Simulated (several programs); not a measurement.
What each method gives for ZnCdO2 (ordering on zincblende)

ZnCdO2, ordered on the zincblende lattice (P-4m2) with 4 atoms a cell, relaxed with r2SCAN in the unnamed code, was computed with several methods. It is tetragonal, P-4m2 (No. 115); conventional cell a = 3.366 Å, c = 4.894 Å, 13.86 Å³ an atom. Zn has 4 O at 1.98 Å; O has 2 Zn at 1.98 Å and 2 Cd at 2.19 Å; Cd has 4 O at 2.19 Å. Spin-unpolarised throughout. Whether this structure exists isn't addressed.

```
Zn O Cd
1.0
     3.36597    0.00000    0.00000
     0.00000    3.36597    0.00000
     0.00000    0.00000    4.89350
Zn O Cd
1 2 1
Direct
  0.00000 0.00000 0.00000
  0.00000 0.50000 0.21484
  0.50000 0.00000 0.78516
  0.50000 0.50000 0.50000
```

Gaps and times are for a single point on this cell; volume and bulk modulus come from each method's own relaxation or energy curve at fixed shape, which is too stiff where a cell has free coordinates or axes. Times are rough, from shared hosts (Arm Neoverse V1), and each method has its own mesh and cell size. A double dagger marks a value from a curve with shape and coordinates held. PM6 (MOPAC), PM7 (MOPAC), GFN1-xTB (tblite), GFN2-xTB (tblite) treat a cluster of cells at its zone centre, which samples few k points: where these miss a band edge, the gap comes out too large for that reason alone. Gaps from k meshes are read at a limited set of points (mesh, symmetry points, PBE's band edges), so each method's own least gap may be somewhat smaller. xTB and the PM methods were fitted mostly to molecules, and can miss a solid's gap by electronvolts. Minimal bases can be far off for gaps. Times of the plane-wave ladder aren't listed, since it ran on unlike processors and cards. d marks a direct gap, i an indirect one (no mark: not told apart), a dash a value that wasn't computed or didn't pass its checks.

| method | kind | gap (eV) | own volume (Å³/atom) | bulk modulus (GPa) | atoms computed | processor time |
| --- | --- | --- | --- | --- | --- | --- |
| light PBE (260 eV and a coarse mesh) | light plane-wave | 0.01 | – | – | 4 | 1.9 s |
| GFN1-xTB (tblite) | tight binding | 0 | – | – | cluster | – |
| PM7 (MOPAC) | semi-empirical | 2.58 | 14.55‡ | 243‡ | cluster | – |
| GFN2-xTB (tblite) | tight binding | 0 | – | – | cluster | – |
| PBE/SZV (CP2K) | small basis | 0 | 15.10‡ | 108‡ | 4 | – |
| PM6 (MOPAC) | semi-empirical | 3.08 | – | – | cluster | – |
| PBE | semilocal | 0.01 | 14.43 | 109‡ | 4 | – |
| PBE/DZVP (CP2K) | small basis | 0 | 14.65‡ | 108‡ | 4 | – |
| r2SCAN | semilocal | 0.37 d | 13.86 | 128‡ | 4 | – |
| PBE+SOC | semilocal | 0.01 | – | – | 4 | – |
| PBE/single zeta (GPAW) | small basis | 0 | – | – | 4 | – |
| HSE06 | hybrid | 1.45 d | – | – | 4 | – |

Against HSE06 (1.45 eV) and with closed or daggered gaps left aside, the nearest gap at the points sampled is that of r2SCAN (-1.08 eV) and the farthest that of PM6 (MOPAC) (+1.63 eV). HSE06 is only a yardstick of convenience, and nearness to it can be luck.

Volumes against r2SCAN's: PBE +4.1 %.

With PBE the bands overlap or touch, or nearly. Semilocal functionals can close a real gap, so this doesn't show a metal; small gaps of other methods may in turn close between the points read or with spin-orbit coupling, and the solid may be a semimetal.

Only the rows marked +SOC include spin-orbit coupling.
